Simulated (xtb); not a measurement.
# CH2ClInSe (SMILES [Cl][In]1[CH2][Se]1) at GFN1-xTB

What is the vertical singlet–triplet gap of CH2ClInSe at GFN1-xTB? 

The results are computed with xtb 6.7.1.

16 further runs of the same task are left out: 16 set aside as unsound or not needed.

**1. The system as given**

CH2ClInSe: 6 atoms, total charge 0, spin state singlet. As SMILES, `[Cl][In]1[CH2][Se]1`. The shape comes from GFN2-xTB, which is rough for such elements, and wasn't checked as a minimum.

Bond lengths: Cl1–In2 2.316 Å, In2–C3 2.202 Å, In2–Se4 2.512 Å, C3–H5 1.083 Å, C3–H6 1.082 Å. Angles: Cl1–In2–C3 166.1°, Cl1–In2–Se4 139.8°, C3–In2–Se4 54.1°, In2–C3–H5 120.6°, In2–C3–H6 121.0°, H5–C3–H6 114.8°.

**2. Energy and gradient at GFN1-xTB**

Input file xtb.inp:

```
$chrg 0
$spin 0
$end
```

Input file coord:

```
$coord angs
     0.0789700    -3.2734300     1.1920300  Cl
    -0.0175200    -1.1158600     0.3553600  In
     0.2534300     1.0297400    -0.0596400  C
    -1.1970600     0.1981900    -1.4308500  Se
    -0.2276200     1.7754400     0.5606700  H
     1.1098000     1.3859100    -0.6175800  H
$end
```

On the command line:

```
$ xtb coord -I xtb.inp --grad --gfn 1 --parallel 1 > coord.out 2> xtb.err
```

The program printed:

```text
* xtb version 6.7.1
[...]
          :  # basis functions                  38          :
[...]
          :  # electrons                        22          :
[...]
          :  Hamiltonian                  GFN1-xTB          :
[...]
          :  net charge                          0          :
          :  unpaired electrons                  0          :
[...]
   *** convergence criteria satisfied after 11 iterations ***
[...]
         ::                     SUMMARY                     ::
         :::::::::::::::::::::::::::::::::::::::::::::::::::::
         :: total energy             -12.281394286590 Eh    ::
         :: gradient norm              0.037043938729 Eh/a0 ::
         :: HOMO-LUMO gap              2.183618802636 eV    ::
         ::.................................................::
         :: SCC energy               -12.333827780086 Eh    ::
         :: -> electrostatic           0.004348567048 Eh    ::
         :: repulsion energy           0.054600773476 Eh    ::
         :: dispersion energy         -0.002167279979 Eh    ::
         :: halogen bond corr.         0.000000000000 Eh    ::
         :: add. restraining           0.000000000000 Eh    ::
         :: total charge              -0.000000000000 e     ::
         :::::::::::::::::::::::::::::::::::::::::::::::::::::
[...]
        11        2.0000           -0.3609753              -9.8226 (HOMO)
        12                         -0.2807287              -7.6390 (LUMO)
[...]
     #   Z sym  total        # sym  WBO       # sym  WBO       # sym  WBO
 ---------------------------------------------------------------------------
     1  17 Cl   1.210 --     2 In   0.840     3 C    0.195     4 Se   0.169
     2  49 In   2.385 --     4 Se   0.865     1 Cl   0.840     3 C    0.647
     3   6 C    3.940 --     4 Se   1.130     6 H    0.984     5 H    0.984
                             2 In   0.647     1 Cl   0.195
     4  34 Se   2.182 --     3 C    1.130     2 In   0.865     1 Cl   0.169
     5   1 H    1.014 --     3 C    0.984
     6   1 H    1.014 --     3 C    0.984
 ---------------------------------------------------------------------------
[...]
          | TOTAL ENERGY              -12.281394286590 Eh   |
          | GRADIENT NORM               0.037043938729 Eh/α |
          | HOMO-LUMO GAP               2.183618802636 eV   |
           -------------------------------------------------
[...]
```

Standard error:

```text
normal termination of xtb
```

It took 0.029 s on 1 thread of Intel Xeon Platinum 8488C (Sapphire Rapids), shared host.

**3. The triplet, same level**

Input file mol.xyz:

```xyz
6

Cl     0.078970    -3.273430     1.192030
In    -0.017520    -1.115860     0.355360
C      0.253430     1.029740    -0.059640
Se    -1.197060     0.198190    -1.430850
H     -0.227620     1.775440     0.560670
H      1.109800     1.385910    -0.617580
```

On the command line:

```
$ xtb mol.xyz --json -c 0 --uhf 2 --gfn 1 --grad > xtb.out
```

The program printed:

```text
* xtb version 6.7.1
[...]
          :  # basis functions                  38          :
[...]
          :  # electrons                        22          :
[...]
          :  Hamiltonian                  GFN1-xTB          :
[...]
          :  net charge                          0          :
          :  unpaired electrons                  2          :
[...]
   *** convergence criteria satisfied after 11 iterations ***
[...]
         ::                     SUMMARY                     ::
         :::::::::::::::::::::::::::::::::::::::::::::::::::::
         :: total energy             -12.195495053296 Eh    ::
         :: gradient norm              0.109420061895 Eh/a0 ::
         :: HOMO-LUMO gap              1.310601778338 eV    ::
         ::.................................................::
         :: SCC energy               -12.247928546792 Eh    ::
         :: -> electrostatic           0.006099825485 Eh    ::
         :: repulsion energy           0.054600773476 Eh    ::
         :: dispersion energy         -0.002167279979 Eh    ::
         :: halogen bond corr.         0.000000000000 Eh    ::
         :: add. restraining           0.000000000000 Eh    ::
         :: total charge              -0.000000000000 e     ::
         :::::::::::::::::::::::::::::::::::::::::::::::::::::
[...]
        12        1.0000           -0.2886517              -7.8546 (HOMO)
        13                         -0.2404879              -6.5440 (LUMO)
[...]
     #   Z sym  total        # sym  WBO       # sym  WBO       # sym  WBO
 ---------------------------------------------------------------------------
     1  17 Cl   1.141 --     2 In   0.830     3 C    0.151     4 Se   0.151
     2  49 In   1.986 --     1 Cl   0.830     4 Se   0.695     3 C    0.419
     3   6 C    3.554 --     4 Se   1.029     6 H    0.977     5 H    0.977
                             2 In   0.419     1 Cl   0.151
     4  34 Se   1.903 --     3 C    1.029     2 In   0.695     1 Cl   0.151
     5   1 H    1.022 --     3 C    0.977
     6   1 H    1.021 --     3 C    0.977
 ---------------------------------------------------------------------------
[...]
          | TOTAL ENERGY              -12.195495053296 Eh   |
          | GRADIENT NORM               0.109420061895 Eh/α |
          | HOMO-LUMO GAP               1.310601778338 eV   |
           -------------------------------------------------
[...]
```

Standard error:

```text
normal termination of xtb
```

Wall time 0.033 s (1 thread of Intel Xeon Platinum 8488C (Sapphire Rapids), shared host).

**4. Results**

At GFN1-xTB:

| quantity | value |
| --- | --- |
| singlet: total energy | -12.28139 Eh |
| singlet: dipole moment | 1.68 D |
| singlet: HOMO energy | -9.82 eV |
| singlet: LUMO energy | -7.64 eV |
| singlet: HOMO–LUMO gap | 2.18 eV |
| singlet: dispersion energy | -5.69 kJ/mol |
| singlet: largest force on an atom | 1.527 eV/Å |
| triplet: total energy | -12.19550 Eh |
| triplet: dipole moment | 3.84 D |
| triplet: HOMO energy (partly filled) | -7.85 eV |
| triplet: LUMO energy | -6.54 eV |
| triplet: dispersion energy | -5.69 kJ/mol |
| triplet: largest force on an atom | 3.884 eV/Å |
| vertical energy of the triplet above the singlet | 2.337 eV |

**Reading.** The method runs without spin polarisation, so open shells lack the exchange term that lowers high spin: such gaps come out too high and can have the wrong sign. The largest force (singlet) is 1.53 eV/Å: the shape isn't a stationary point for this species at this level. At this shape the triplet lies 2.34 eV (226 kJ/mol) above the singlet. Mulliken charges (singlet) run from -0.23 on Cl1 to +0.40 on In2. Mulliken charges (triplet) run from -0.32 on Cl1 to +0.39 on In2.
